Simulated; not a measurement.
**One shape, several levels: triplet C6H4F2**

Aim: a comparison of 6 runs (UHF/STO-3G, UHF/3-21G, U-revPBE/6-31G*, UB3LYP/6-31G*, UBHLYP/6-31G*, UBLYP/6-31G*) of triplet C6H4F2. 

The calculation is run with an electronic-structure code.

33 further runs of the same task are left out: 33 set aside as unsound or not needed. Runs told in other sessions of the task aren't counted.

### 1 The system as given

The species is C6H4F2 (12 atoms), meant as a triplet with charge 0. As SMILES of the parent species, `Fc1cccc(F)c1`. The shape is that of a PBE0-D4/def2-TZVP optimisation. That shape belongs to the parent species and isn't relaxed for this state.

Bond lengths: F1–C2 1.336 Å, C2–C3 1.382 Å, C3–C4 1.387 Å, C4–C5 1.387 Å, C5–C6 1.382 Å, C6–F7 1.336 Å, C2–C8 1.381 Å, C6–C8 1.381 Å, C3–H9 1.082 Å, C4–H10 1.083 Å, C5–H11 1.082 Å, C8–H12 1.082 Å. Some angles: F1–C2–C3 119.1°, F1–C2–C8 118.3°, C3–C2–C8 122.6°, C2–C3–C4 118.2°, C3–C4–C5 121.1°, C4–C5–C6 118.2°, C5–C6–F7 119.1°, C5–C6–C8 122.6°, F7–C6–C8 118.3°, C2–C8–C6 117.2°.

### 2 The energy at UHF/STO-3G (run 1)

Contents of job.yaml:

```yaml
crystal:
  periodic: [false, false, false]
  atoms:
    - {symbol: F, position_ang: [0.619220, -1.614780, 2.055810]}
    - {symbol: C, position_ang: [0.322940, -0.807060, 1.033310]}
    - {symbol: C, position_ang: [1.302290, 0.029170, 0.533120]}
    - {symbol: C, position_ang: [0.976280, 0.860160, -0.528010]}
    - {symbol: C, position_ang: [-0.297180, 0.856390, -1.076710]}
    - {symbol: C, position_ang: [-1.238430, 0.000440, -0.538180]}
    - {symbol: F, position_ang: [-2.470910, -0.016650, -1.054340]}
    - {symbol: C, position_ang: [-0.958450, -0.844460, 0.518360]}
    - {symbol: H, position_ang: [2.291500, 0.021050, 0.971580]}
    - {symbol: H, position_ang: [1.729470, 1.523770, -0.935360]}
    - {symbol: H, position_ang: [-0.566230, 1.499010, -1.904650]}
    - {symbol: H, position_ang: [-1.710490, -1.507050, 0.925080]}
basis:
  gaussian: {orbitals: STO-3G}
magnetization: {spin_polarized: true, initial_magnetization: 2}
hamiltonian: {xc: hf}
accuracy: high
output: {orbitals: {seedname: orbitals}}
```

On the command line:

```bash
$ dft run job.yaml --threads 1 --pin off --max-ram 3480MiB --events-out events.jsonl --progress --plain --runs-dir runs
```

Standard output:

```text
Warning: RAYON_NUM_THREADS=1 ignored (pool sized by the plan → 1); use --threads N
Functional definition: HF
  name "HF"
  exchange = exact_x
  correlation = 0
983 factors; integrals over basis functions are off by at most 2.3e-8 eV
mean field evaluation 1: about -11495.2469 eV, gradient 2.3e1 eV
mean field evaluation 2: about -11495.6308 eV, gradient 2.3e1 eV
mean field evaluation 4: about -11499.2855 eV, gradient 2.0e0 eV
mean field evaluation 8: about -11499.3369 eV, gradient 3.1e-2 eV
mean field evaluation 16: about -11499.3334 eV, gradient 6.1e-4 eV
mean field evaluation 32: about -11501.6406 eV, gradient 4.4e-3 eV
mean field -11501.62907544 eV, -422.6770724380 hartree, gradient 1.8e-8 eV, S^2 2.486950; 2 other end points of the search recorded, 0 dependent functions left out
reference -11501.62907544 eV, -422.6770724380 hartree; 30, 28 occupied and 14, 16 virtual orbitals, 983 factors
Total energy: -11501.62907544 eV, -422.6770724380 hartree
```

It took 2.2 s on 1 thread of Arm Neoverse V2, shared host; peak memory 0.14 GiB.

### 3 A single-point energy at UHF/3-21G (run 2)

Contents of molecule.yaml:

```yaml
crystal:
  periodic: [false, false, false]
  atoms:
    - symbol: F
      position_ang: [0.619220, -1.614780, 2.055810]
    - symbol: C
      position_ang: [0.322940, -0.807060, 1.033310]
    - symbol: C
      position_ang: [1.302290, 0.029170, 0.533120]
    - symbol: C
      position_ang: [0.976280, 0.860160, -0.528010]
    - symbol: C
      position_ang: [-0.297180, 0.856390, -1.076710]
    - symbol: C
      position_ang: [-1.238430, 0.000440, -0.538180]
    - symbol: F
      position_ang: [-2.470910, -0.016650, -1.054340]
    - symbol: C
      position_ang: [-0.958450, -0.844460, 0.518360]
    - symbol: H
      position_ang: [2.291500, 0.021050, 0.971580]
    - symbol: H
      position_ang: [1.729470, 1.523770, -0.935360]
    - symbol: H
      position_ang: [-0.566230, 1.499010, -1.904650]
    - symbol: H
      position_ang: [-1.710490, -1.507050, 0.925080]
basis:
  gaussian: {orbitals: 3-21G.json}
hamiltonian: {xc: hf}
magnetization: {spin_polarized: true, initial_magnetization: 2}
output: {orbitals: {seedname: orbitals}}
accuracy: high
```

The basis set 3-21G is read from a file made from the Basis Set Exchange's data (not shown).

On the command line:

```bash
$ dft run molecule.yaml --threads 1 --pin off --max-ram 3480MiB --events-out events.jsonl --progress --plain --runs-dir runs
```

Standard output:

```text
Warning: RAYON_NUM_THREADS=1 ignored (pool sized by the plan → 1); use --threads N
Functional definition: HF
  name "HF"
  exchange = exact_x
  correlation = 0
1910 factors; integrals over basis functions are off by at most 1.3e-8 eV
mean field evaluation 1: about -11585.3593 eV, gradient 2.5e1 eV
mean field evaluation 2: about -11585.3517 eV, gradient 2.5e1 eV
mean field evaluation 4: about -11588.6103 eV, gradient 3.0e0 eV
mean field evaluation 8: about -11588.6700 eV, gradient 1.4e-1 eV
mean field evaluation 16: about -11588.6704 eV, gradient 2.7e-3 eV
mean field evaluation 32: about -11589.8569 eV, gradient 2.1e0 eV
mean field evaluation 64: about -11588.6704 eV, gradient 4.2e-3 eV
mean field -11590.06913924 eV, -425.9271848359 hartree, gradient 1.5e-8 eV, S^2 2.336527; 3 other end points of the search recorded, 0 dependent functions left out
reference -11590.06913924 eV, -425.9271848359 hartree; 30, 28 occupied and 50, 52 virtual orbitals, 1910 factors
Total energy: -11590.06913924 eV, -425.9271848359 hartree
```

Wall time 11 s (1 thread of Arm Neoverse V2, shared host); peak memory 0.35 GiB.

### 4 A single-point energy at U-revPBE/6-31G(d) (spherical functions) (run 3)

Contents of input.yaml:

```yaml
basis:
  gaussian: {orbitals: 6-31G_st_-spherical.json}
crystal:
  periodic: [false, false, false]
  atoms:
    - symbol: F
      position_ang: [0.619220, -1.614780, 2.055810]
    - symbol: C
      position_ang: [0.322940, -0.807060, 1.033310]
    - symbol: C
      position_ang: [1.302290, 0.029170, 0.533120]
    - symbol: C
      position_ang: [0.976280, 0.860160, -0.528010]
    - symbol: C
      position_ang: [-0.297180, 0.856390, -1.076710]
    - symbol: C
      position_ang: [-1.238430, 0.000440, -0.538180]
    - symbol: F
      position_ang: [-2.470910, -0.016650, -1.054340]
    - symbol: C
      position_ang: [-0.958450, -0.844460, 0.518360]
    - symbol: H
      position_ang: [2.291500, 0.021050, 0.971580]
    - symbol: H
      position_ang: [1.729470, 1.523770, -0.935360]
    - symbol: H
      position_ang: [-0.566230, 1.499010, -1.904650]
    - symbol: H
      position_ang: [-1.710490, -1.507050, 0.925080]
magnetization: {spin_polarized: true, initial_magnetization: 2}
hamiltonian: {xc: {name: revPBE}}
accuracy: high
output: {orbitals: {seedname: orbitals}}
```

The basis set 6-31G* is read from a file made from the Basis Set Exchange's data (not shown).

On the command line:

```bash
$ dft run input.yaml --threads 1 --pin off --max-ram 3480MiB --events-out events.jsonl --progress --plain --runs-dir runs
```

Standard output:

```text
Warning: RAYON_NUM_THREADS=1 ignored (pool sized by the plan → 1); use --threads N
Functional definition: revPBE
  name "revPBE"
  parameter kappa = 1.245
  parameter beta = 0.06672455060314922
  exchange = pbe_x(kappa = kappa, mu = beta*pi^2/3)
  correlation = pbe_c(beta = beta)
2915 factors; integrals over basis functions are off by at most 1.2e-8 eV
mean field evaluation 1: about -11702.4970 eV, gradient 4.3e1 eV
mean field evaluation 2: about -11683.2051 eV, gradient 7.4e1 eV
mean field evaluation 4: about -11709.0752 eV, gradient 2.1e1 eV
mean field evaluation 8: about -11709.8175 eV, gradient 1.8e1 eV
mean field evaluation 16: about -11712.2589 eV, gradient 1.3e-1 eV
mean field evaluation 32: about -11712.0449 eV, gradient 4.2e0 eV
mean field evaluation 64: about -11712.0437 eV, gradient 4.3e0 eV
mean field -11712.25956464 eV, -430.4176001457 hartree, gradient 3.0e-8 eV, S^2 2.017865; 14 other end points of the search recorded, 0 dependent functions left out
reference -11712.25956746 eV, -430.4176002496 hartree; 30, 28 occupied and 90, 92 virtual orbitals, 2915 factors
Total energy: -11712.25956746 eV, -430.4176002496 hartree
```

Run time: 62 s. Hardware: 1 thread of Arm Neoverse V2, shared host; peak memory 0.51 GiB.

Runs 4 to 5 aren't shown in full; the table further down has their settings and results.

### 5 A single-point energy at UBLYP/6-31G(d) (spherical functions) (run 6)

Contents of run.yaml:

```yaml
basis:
  gaussian:
    orbitals: 6-31G_st_-spherical.json
crystal:
  periodic: [false, false, false]
  atoms:
    - {symbol: F, position_ang: [0.619220, -1.614780, 2.055810]}
    - {symbol: C, position_ang: [0.322940, -0.807060, 1.033310]}
    - {symbol: C, position_ang: [1.302290, 0.029170, 0.533120]}
    - {symbol: C, position_ang: [0.976280, 0.860160, -0.528010]}
    - {symbol: C, position_ang: [-0.297180, 0.856390, -1.076710]}
    - {symbol: C, position_ang: [-1.238430, 0.000440, -0.538180]}
    - {symbol: F, position_ang: [-2.470910, -0.016650, -1.054340]}
    - {symbol: C, position_ang: [-0.958450, -0.844460, 0.518360]}
    - {symbol: H, position_ang: [2.291500, 0.021050, 0.971580]}
    - {symbol: H, position_ang: [1.729470, 1.523770, -0.935360]}
    - {symbol: H, position_ang: [-0.566230, 1.499010, -1.904650]}
    - {symbol: H, position_ang: [-1.710490, -1.507050, 0.925080]}
magnetization:
  spin_polarized: true
  initial_magnetization: 2
hamiltonian:
  xc: {name: BLYP}
accuracy: high
output:
  orbitals: {seedname: orbitals}
```

The basis set 6-31G* is read from a file made from the Basis Set Exchange's data (not shown).

On the command line:

```bash
$ dft run run.yaml --threads 1 --pin off --max-ram 3480MiB --events-out events.jsonl --progress --plain --runs-dir runs
```

Standard output:

```text
Warning: RAYON_NUM_THREADS=1 ignored (pool sized by the plan → 1); use --threads N
Functional definition: BLYP
  name "BLYP"
  parameter beta = 0.0042
  parameter a = 0.04918
  parameter b = 0.132
  parameter c = 0.2533
  parameter d = 0.349
  exchange = b88_x(beta = beta)
  correlation = lyp_c(a = a, b = b, c = c, d = d)
2915 factors; integrals over basis functions are off by at most 1.2e-8 eV
mean field evaluation 1: about -11701.3989 eV, gradient 4.6e1 eV
mean field evaluation 2: about -11680.8915 eV, gradient 7.6e1 eV
mean field evaluation 4: about -11709.3610 eV, gradient 2.1e1 eV
mean field evaluation 8: about -11710.5104 eV, gradient 1.7e1 eV
mean field evaluation 16: about -11712.4265 eV, gradient 1.1e-1 eV
mean field evaluation 32: about -11712.2331 eV, gradient 4.1e0 eV
mean field -11712.42704475 eV, -430.4237549263 hartree, gradient 1.5e-8 eV, S^2 2.013968; 7 other end points of the search recorded, 0 dependent functions left out
reference -11712.42709330 eV, -430.4237567105 hartree; 30, 28 occupied and 90, 92 virtual orbitals, 2915 factors
Total energy: -11712.42709330 eV, -430.4237567105 hartree
```

Run time: 52 s. Hardware: 1 thread of Arm Neoverse V2, shared host; peak memory 0.51 GiB.

### 6 Overview of the runs

| run | level | energy (Eh) | HOMO energy (eV) | ⟨S²⟩ | wall time |
| --- | --- | --- | --- | --- | --- |
| 1 | UHF/STO-3G | -422.677072 | -4.27 | 2.487 | 2.2 s |
| 2 | UHF/3-21G | -425.927185 | -6.08 | 2.337 | 11 s |
| 3 | U-revPBE/6-31G* (spherical functions) | -430.417600 | -1.54 | 2.018 | 62 s |
| 4 | UB3LYP/6-31G* (spherical functions) | -430.543156 | -2.50 | 2.040 | 47 s |
| 5 | UBHLYP/6-31G* (spherical functions) | -430.338519 | -3.85 | 2.104 | 43 s |
| 6 | UBLYP/6-31G* (spherical functions) | -430.423757 | -1.34 | 2.014 | 52 s |

### 7 What came out

| quantity | value |
| --- | --- |
| run 6: total energy | -430.42376 Eh |
| run 6: HOMO energy (highest over α and β) | -1.34 eV |
| run 6: ⟨S²⟩ | 2.014 |

What this shows: Totals of different functionals can't be ranked against each other. In run 1 the basis is minimal, so the values are rough. Spin contamination of the reference: run 1 ⟨S²⟩ = 2.49, run 2 ⟨S²⟩ = 2.34, run 5 ⟨S²⟩ = 2.10. All runs together took 3.6 min, the longest 62 s.
